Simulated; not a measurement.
# B2C3: what a guessed cell relaxes into, part 3 of 3

The task: take a trial cell of B2C3 to zero force and stress.

DFT PBE, scalar-relativistic, plane waves, PAW.

### 5 Spin check on a coarse mesh

File input.yaml:

```yaml
crystal:
  lattice:
    - [3.3730036557, 0.0, 0.0]
    - [0.0, 3.3730036557, 0.0]
    - [0.0, 0.0, 3.3730036557]
  atoms:
    - { symbol: B, position: [0.5, 0.5, 0.5] }
    - { symbol: B, position: [0.0, 0.0, 0.0] }
    - { symbol: C, position: [0.5, 0.0, 0.0], spin: 1.0 }
    - { symbol: C, position: [0.0, 0.5, 0.0], spin: 1.0 }
    - { symbol: C, position: [0.0, 0.0, 0.5], spin: 1.0 }
basis:
  ecutwfc: 420
kpoints:
  mp_grid: { grid: [6, 6, 6] }
hamiltonian:
  xc: pbe
scf:
  occupations: { method: gaussian, width: 0.1 }
  lower_state_search: "off"
output:
  forces: true
  stress: true
  eigenvalues: true
  populations: true
magnetization:
  spin_polarized: true
```

On the command line:

```sh
> dft run input.yaml --threads 1 --pin off --max-ram 2560MiB --backend cpu --events-out ev --progress --plain --runs-dir out
```

Log, cut to the lines that bear on the results:

```text
[...]
SCF converged after 18 iterations
Magnetization: -0.0001 μB (9.0000 up, 9.0000 down)
Absolute magnetization: 0.0001 μB (∫|ρ↑−ρ↓|, with the PAW one-centre terms)
Spin contamination: 0.0000 ħ² per cell (⟨S²⟩ above its minimum at these occupations)
[...]
  k-point 0 ↑: bands = ["-8.3057", "1.2393", "1.2393", "1.2393", "2.1303", "2.1303", "5.5560", "9.5348", "9.5348", "9.5348", "10.6928", "10.6928", "10.6928", "16.6045", "16.6045", "16.6045"]
[...]
--- Löwdin populations: 5 sites ---
  site symbol       q [e]    m [muB]
     0      B      2.9366    -0.0000
     1      B      3.0218    -0.0000
     2      C      3.9786    -0.0000
     3      C      3.9786    -0.0000
     4      C      3.9786    -0.0000
  spilling = 0.005883 (of n_electrons = 18.000000)
```

It took 6.1 s on 1 thread of Intel Xeon at 2.50GHz (Skylake/Cascade Lake), shared host; peak memory 0.3 GiB.

Site by site:

```
atom  Löwdin electrons
  B1              2.94
  B2              3.02
  C3              3.98
  C4              3.98
  C5              3.98
```

The same cell is solved with trial moments on C. The largest site moment that stays is 0.00 μB and the cell's total 0.00 μB. The workflow keeps spin only above 0.25 μB on a site, so the next run goes without spin.

### 6 Relaxation on the finer mesh

The end of the coarse run is made exact in the group found at a tolerance of 0.06 Å and reduced to its primitive cell, now 5 atoms.

File input.yaml:

```yaml
crystal:
  lattice:
    - [3.3730036557, 0.0, 0.0]
    - [0.0, 3.3730036557, 0.0]
    - [0.0, 0.0, 3.3730036557]
  atoms:
    - { symbol: B, position: [0.5, 0.5, 0.5] }
    - { symbol: B, position: [0.0, 0.0, 0.0] }
    - { symbol: C, position: [0.5, 0.0, 0.0] }
    - { symbol: C, position: [0.0, 0.5, 0.0] }
    - { symbol: C, position: [0.0, 0.0, 0.5] }
basis:
  ecutwfc: 420
kpoints:
  mp_grid: { grid: [12, 12, 12] }
hamiltonian:
  xc: pbe
scf:
  occupations: { method: gaussian, width: 0.1 }
output:
  forces: true
  stress: true
  eigenvalues: true
  write_density: true
  write_potential: true
  elf: true
  volumetric_format: npy
relax:
  adjacent_minimum: "off"
  f_tol: 0.01
  max_steps: 80
  cell: { stress_tol: 0.05 }
```

On the command line:

```sh
> dft run input.yaml --threads 1 --pin off --max-ram 2560MiB --backend cpu --events-out ev --progress --plain --runs-dir out
```

Log, cut to the lines that bear on the results:

```text
Warning: RAYON_NUM_THREADS=1 ignored (pool sized by the plan → 1); use --threads N
[...]
[... 4 set-up lines as earlier in the session ...]
[...]
Crystal: 5 atoms, lattice volume = 38.375 Å³
[...]
  F+E_penalty+E_count = -1049.72840682 eV   max|allowed force component| = 1.384e-30 eV/Å   (the final SCF, on the basis selected at the relaxed cell)
  cell:  # Å, volume = 38.3752 Å³
    - [3.3730036557, 0.0, 0.0]
    - [0.0, 3.3730036557, 0.0]
    - [0.0, 0.0, 3.3730036557]
  atoms:
    - { symbol: B, position: [0.5, 0.5, 0.5] }
    - { symbol: B, position: [0.0, 0.0, 0.0] }
    - { symbol: C, position: [0.5, 0.0, 0.0] }
    - { symbol: C, position: [0.0, 0.5, 0.0] }
    - { symbol: C, position: [0.0, 0.0, 0.5] }
```

Run time: 13 s. Hardware: 1 thread of Intel Xeon at 2.50GHz (Skylake/Cascade Lake), shared host; peak memory 0.36 GiB.

Step by step:

```csv
step,energy from step 1 (eV/cell),largest force component (eV/Å),pressure (GPa),volume (Å³)
1,0.0000,0.0000,-0.02,38.38
2,0.0000,0.0000,-0.02,38.38
```

Step 1 is the start. Step 2 repeats the geometry before it on a plane-wave basis chosen anew for that cell, so its energy need not be comparable with the rows above.

|  | before | after | change |
| --- | --- | --- | --- |
| a (Å) | 3.373 | 3.373 | 0.0 % |
| b (Å) | 3.373 | 3.373 | 0.0 % |
| c (Å) | 3.373 | 3.373 | 0.0 % |
| volume (Å³/atom) | 7.68 | 7.68 | 0.0 % |
| shortest distance (Å) | 1.687 | 1.687 | 0.0 % |
| space group (0.01 Å) | Pm-3m | Pm-3m | same |

Forces and stress were held to the start's 48 operations: a distortion of lower symmetry was not tested.

Density in a lattice plane of the grid's cell (edges 3.37 and 3.37 Å, at 0.000 of the third edge), which holds B and C.

Ten even steps from '0' (0.12 e/Å³) to '9' (1.90 e/Å³):
```
122334457898889875443322
223333345677777654333332
333322233455555433222333
443222112233333221122234
544321111111111111112344
665321100000000000112356
886532100000000000123568
997642100000000000124679
887643100000000000134678
887643100000000000134678
887643100000000000134678
997642100000000000124679
886532100000000000123568
665321100000000000112356
544321111111111111112344
443222112233333221122234
333322233455555433222333
223333345677777654333332
122334457898889875443322
012334568998889986543321
```
Columns run along the first of these edges and rows up along the second, over one cell in 24 and 20 even steps from the bottom left corner. Atoms in the plane (fractional): B at (0.00, 0.00), C at (0.50, 0.00), C at (0.00, 0.50).

ELF in the same plane.

Ten even steps from ' ' (0.01) to '@' (0.91):
```
    ..--**%%@@@@@@%%**--::--**%%@@@@@@%%**--..  
..::::==++##%%@@@@%%##++==++##%%@@@@%%##++==::::
++++++++++++**##%%%%%%##**##%%%%%%##**++++++++++
%%####**++====++**##############**++====++**####
@@@@%%##++==----====++******++====----==++##%%@@
@@@@@@%%**==--::::::--======--::::::--==**%%@@@@
@@@@@@@@%%**==::......::::::......::==**%%@@@@@@
**####%%%%##++--::..............::--++##%%%%####
::--++**####**==::..............::==**####**++--
..::--**####**==::....      ....::==**####**--::
::--++**####**==::..............::==**####**++--
**####%%%%##++--::..............::--++##%%%%####
@@@@@@@@%%**==::......::::::......::==**%%@@@@@@
@@@@@@%%**==--::::::--======--::::::--==**%%@@@@
@@@@%%##++==----====++******++====----==++##%%@@
%%####**++====++**##############**++====++**####
++++++++++++**##%%%%%%##**##%%%%%%##**++++++++++
..::::==++##%%@@@@%%##++==++##%%@@@@%%##++==::::
    ..--**%%@@@@@@%%**--::--**%%@@@@@@%%**--..  
    ..--**%%@@@@@@%%++::..::++%%@@@@@@%%**--..  
```
Columns run along the first of these edges and rows up along the second, over one cell in 24 and 20 even steps from the bottom left corner. Atoms in the plane (fractional): B at (0.00, 0.00), C at (0.50, 0.00), C at (0.00, 0.50).

Both are smooth fields of the valence electrons: close to the nuclei they are not physical.

The highest ELF values outside the cores: 0.91 on the C–B line, 0.7 Å from C; 0.72 in the shell around B, 0.7 Å from B.

### 7 What came out

The summary covers parts 1 to 3. Changes of volume or cell count from the first structure of part 1.

| quantity | value |
| --- | --- |
| symmetry at the end (tolerance 0.05 Å) | space group Pm-3m (No. 221) |
| conventional cell | a = 3.373 Å, b = 3.373 Å, c = 3.373 Å, α = 90.00°, β = 90.00°, γ = 90.00° |
| volume | 7.68 Å³/atom |
| energy over the elements | +2.99 eV/atom |
| gap on the mesh | none (metal) |

What this shows: The symmetry goes from space group Fm-3m (No. 225) to space group Pm-3m (No. 221), and the volume per atom shrinks by 35.9 % from the first guess. The formation energy is positive, so the separate elements lie lower. No finished test with a distortion of lower symmetry is shown, so the end may be a saddle point. Other magnetic orders were not searched.
